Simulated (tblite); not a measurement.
# GFN2-xTB run of GeIF2 (SMILES [F][Ge]([F])[I])

Aim: the electronic atomisation energy of GeIF2 at GFN2-xTB, from 4 runs. 

Program for the calculation: tblite 0.8.0.

## 1. The molecule

GeIF2: 4 atoms, total charge 0, spin state doublet. SMILES: `[F][Ge]([F])[I]`. Geometry: optimised at GFN2-xTB.

Bond lengths: F1–Ge2 1.824 Å, Ge2–F3 1.824 Å, Ge2–I4 2.640 Å. Angles: F1–Ge2–F3 97.0°, F1–Ge2–I4 107.2°, F3–Ge2–I4 107.2°.

## 2. Vibrational wavenumbers at GFN2-xTB

start.xyz

```xyz
4

F      1.189410     0.784941     0.996261
Ge    -0.288819    -0.195169     0.568798
F      0.592290    -1.629260    -0.135305
I     -1.492882     1.039478    -1.429754
```

job.py

```python
import json
import numpy as np
from tblite.interface import Calculator
from tblite.interface import symbols_to_numbers
from ase.data import atomic_masses

symbols = list(map(str, np.loadtxt("start.xyz", skiprows=2, usecols=0, dtype=str, ndmin=1)))
numbers = np.array(symbols_to_numbers(symbols))
positions = np.loadtxt("start.xyz", skiprows=2, usecols=(1, 2, 3), ndmin=2) / 0.5291772

calculator = Calculator("GFN2-xTB", numbers, positions, charge=0, uhf=1)
calculator.set("verbosity", 0)
calculator.set("accuracy", 0.01)
calculator.add("spin-polarization", 1.0)
sp = calculator.singlepoint()
h = 0.005  # bohr
n = positions.size
H, D = np.zeros((n, n)), np.zeros((n, 3))
for a in range(n):
    g, d = [], []
    for sign in (1, -1):
        x = positions.ravel().copy()
        x[a] += sign * h
        calculator.update(x.reshape(-1, 3))
        y = calculator.singlepoint()
        g.append(y.get('gradient').ravel())
        d.append(y.get('dipole'))
    H[a], D[a] = (g[0] - g[1]) / (2 * h), (d[0] - d[1]) / (2 * h)
mass = np.repeat(atomic_masses[numbers], 3)
H = (H + H.T) / 2 / np.sqrt(np.outer(mass, mass))
# project out translations and rotations
com = positions - atomic_masses[numbers] @ positions / atomic_masses[numbers].sum()
T = [np.tile(v, len(numbers)) for v in np.eye(3)] + [np.cross(com, v).ravel() for v in np.eye(3)]
U, sv, _ = np.linalg.svd((np.array(T) * np.sqrt(mass)).T)
Q = U[:, (sv > 1e-3 * sv.max()).sum():]
w, V = np.linalg.eigh(Q.T @ H @ Q)
freq = np.sign(w) * np.sqrt(np.abs(w)) * 5140.487
inten = (((Q @ V).T / np.sqrt(mass)) @ D) ** 2
inten = inten.sum(axis=1) * 974.88
print(f"E = {sp.get('energy'):.8f} Eh, max gradient {np.abs(sp.get('gradient')).max():.2e} Eh/bohr")
print("mode   frequency/cm^-1   IR/(km/mol)")
for i, (v, s) in enumerate(zip(freq, inten), 1):
    print(f"{i:4d} {v:14.2f} {s:14.3f}")
zpe = freq[freq > 0].sum() / 2 / 219474.63
print(f"imaginary modes: {(freq < -10).sum()}, zero-point energy {zpe:.6f} Eh = {zpe * 627.5095:.4f} kcal/mol")
out = {k: np.asarray(sp.get(k)).tolist() for k in ("energy", "gradient", "charges", "dipole", "orbital-energies", "orbital-occupations")}
out.update(symbols=symbols, positions=(positions * 0.529177210903).tolist(), frequencies=freq.tolist(), intensities=inten.tolist(), zpe=zpe)
json.dump(out, open("results.json", "w"))
```

Run with:

```sh
$ python job.py
```

The program printed:

```text
E = -15.34392801 Eh, max gradient 2.45e-05 Eh/bohr
mode   frequency/cm^-1   IR/(km/mol)
   1          81.35          3.212
   2          95.02         14.281
   3         145.29         14.359
   4         186.66          6.165
   5         373.60        106.270
   6         386.27        101.409
imaginary modes: 0, zero-point energy 0.002889 Eh = 1.8130 kcal/mol
```

Run time: 0.33 s. Hardware: 1 thread of Intel Xeon at 2.70GHz, shared host.

## 3. The F atom: a single-point energy at GFN2-xTB

script.py

```python
import json
import numpy as np
from tblite.interface import Calculator
from tblite.interface import symbols_to_numbers

geometry = """
F      0.000000     0.000000     0.000000
"""
lines = [l.split() for l in geometry.strip().splitlines()]
symbols = [l[0] for l in lines]
numbers = np.array(symbols_to_numbers(symbols))
positions = np.array([l[1:4] for l in lines], float) / 0.529177210903

calc = Calculator("GFN2-xTB", numbers, positions, charge=0, uhf=1)
calc.set("verbosity", 0)
calc.set("accuracy", 0.1)
calc.add("spin-polarization", 1.0)
wfn = calc.singlepoint()

print(f"Total energy: {wfn.get('energy') * 27.211386:.8f} eV")
eps = np.atleast_2d(wfn.get("orbital-energies")) * 27.211386
occ = np.atleast_2d(wfn.get("orbital-occupations"))
filled = occ.sum(axis=0) if eps.shape[0] == 1 else occ[0]
homo = np.nonzero(filled > 0.5)[0].max()
print(f"HOMO {eps[0, homo]:.4f} eV")
if homo + 1 < eps.shape[1]:
    print(f"LUMO {eps[0, homo + 1]:.4f} eV, gap {eps[0, homo + 1] - eps[0, homo]:.4f} eV")
mu = wfn.get("dipole") * 2.541746
print(f"|mu|: {np.linalg.norm(mu):.4f} D, components " + " ".join(f"{c:.4f}" for c in mu))
q = wfn.get("charges")
print("Charges:", " ".join(f"{s}{i + 1}={c:+.4f}" for i, (s, c) in enumerate(zip(symbols, q))))
out = {k: np.asarray(wfn.get(k)).tolist() for k in ("energy", "gradient", "charges", "dipole", "orbital-energies", "orbital-occupations")}
out.update(symbols=symbols, positions=(positions * 0.529177210903).tolist())
json.dump(out, open("results.json", "w"))
```

Run the same way, it converges to -4.63430 Eh (log not shown).

## 4. The Ge atom: a single-point energy at GFN2-xTB

run.py

```python
# GFN2-xTB single point with ASE
import json
import numpy as np
from ase import Atom, Atoms
from tblite.ase import TBLite
from ase.units import Hartree
from ase.units import Debye

molecule = Atoms([
    Atom("Ge", (0.000000, 0.000000, 0.000000)),
])
start = molecule.get_positions()

molecule.calc = TBLite(
    method="GFN2-xTB",
    charge=0,
    multiplicity=3,
    accuracy=0.1,
    spin_polarization=1.0,
    verbosity=0,
)
print(f"E: {molecule.get_potential_energy() / Hartree:.6f} Eh")
print(f"Dipole: {np.linalg.norm(molecule.get_dipole_moment()) / Debye:.4f} D")
for a, q in zip(molecule, molecule.get_charges()):
    print(f"{a.symbol}{a.index + 1} {q:+.4f}")
json.dump(dict(energy=molecule.get_potential_energy(), forces=molecule.get_forces().tolist(), dipole=molecule.get_dipole_moment().tolist(), charges=molecule.get_charges().tolist(),
               symbols=molecule.get_chemical_symbols(), start=start.tolist(), final=molecule.positions.tolist()), open("results.json", "w"))
```

Run with:

```sh
$ python run.py
```

The program printed:

```text
E: -1.835190 Eh
Dipole: 0.0000 D
Ge1 -0.0000
```

Wall time 0.18 s (1 thread of Intel Xeon at 2.70GHz, shared host).

## 5. The I atom: the energy at GFN2-xTB

calc.py

```python
import json
import numpy as np
from tblite.interface import Calculator

symbols = ["I"]
numbers = np.array([53])
positions = np.array([  # bohr
    [0.000000, 0.000000, 0.000000],
])

calculator = Calculator("GFN2-xTB", numbers, positions, charge=0, uhf=1)
calculator.set("verbosity", 0)
calculator.set("accuracy", 0.1)
calculator.add("spin-polarization", 1.0)
wfn = calculator.singlepoint()

print(f"Total energy: {wfn.get('energy'):.8f} Eh")
eps = np.atleast_2d(wfn.get("orbital-energies")) * 27.211386
occ = np.atleast_2d(wfn.get("orbital-occupations"))
filled = occ.sum(axis=0) if eps.shape[0] == 1 else occ[0]
homo = np.nonzero(filled > 0.5)[0].max()
print("  MO   occupation   energy/eV")
for i in range(max(0, homo - 4), min(eps.shape[1], homo + 5)):
    print(f"{i + 1:4d} {filled[i]:10.4f} {eps[0, i]:12.4f}")
mu = wfn.get("dipole") * 2.541746
print(f"dipole: {np.linalg.norm(mu):.4f} D, components " + " ".join(f"{c:.4f}" for c in mu))
q = wfn.get("charges")
print("Charges:", " ".join(f"{s}{i + 1}={c:+.4f}" for i, (s, c) in enumerate(zip(symbols, q))))
out = {k: np.asarray(wfn.get(k)).tolist() for k in ("energy", "gradient", "charges", "dipole", "orbital-energies", "orbital-occupations")}
out.update(symbols=symbols, positions=(positions * 0.529177210903).tolist())
json.dump(out, open("results.json", "w"))
```

Run with:

```sh
$ python calc.py
```

The program printed:

```text
Total energy: -3.78536776 Eh
  MO   occupation   energy/eV
   1     1.0000     -21.2593
   2     1.0000     -12.4924
   3     1.0000     -12.4924
   4     1.0000     -12.4924
   5     0.0000      -0.4941
   6     0.0000      -0.4941
   7     0.0000      -0.4941
   8     0.0000      -0.4941
dipole: 0.0000 D, components 0.0000 0.0000 0.0000
Charges: I1=+0.0000
```

Run time: 0.19 s. Hardware: 1 thread of Intel Xeon at 2.70GHz, shared host.

## 6. Summary of results

Level: GFN2-xTB.

| quantity | value |
| --- | --- |
| molecule: total energy | -15.34393 Eh |
| molecule: dipole moment | 3.71 D |
| molecule: HOMO energy (α spin) | -12.24 eV |
| molecule: LUMO energy (α spin) | -6.02 eV |
| molecule: largest force on an atom | 0.002 eV/Å |
| molecule: lowest harmonic wavenumber | 81 cm⁻¹ |
| molecule: highest harmonic wavenumber | 386 cm⁻¹ |
| molecule: zero-point energy | 7.6 kJ/mol |
| F atom: total energy | -4.63430 Eh |
| F atom: dipole moment | 0.00 D |
| F atom: HOMO energy (α spin) | -16.56 eV |
| F atom: largest force on an atom | 0.000 eV/Å |
| Ge atom: total energy | -1.83519 Eh |
| Ge atom: dipole moment | 0.00 D |
| Ge atom: largest force on an atom | 0.000 eV/Å |
| I atom: total energy | -3.78537 Eh |
| I atom: dipole moment | 0.00 D |
| I atom: HOMO energy (α spin) | -12.49 eV |
| I atom: LUMO energy (α spin) | -0.49 eV |
| I atom: largest force on an atom | 0.000 eV/Å |
| electronic atomisation energy | 12.375 eV |

**Reading.** Taking the molecule apart into free atoms costs 12.37 eV (1194 kJ/mol), before zero-point energy and without spin-orbit coupling. Tight-binding and semi-empirical models aren't fitted to free atoms, so this value can be far from the true one. All 6 modes are real, so the shape is a minimum at this level.
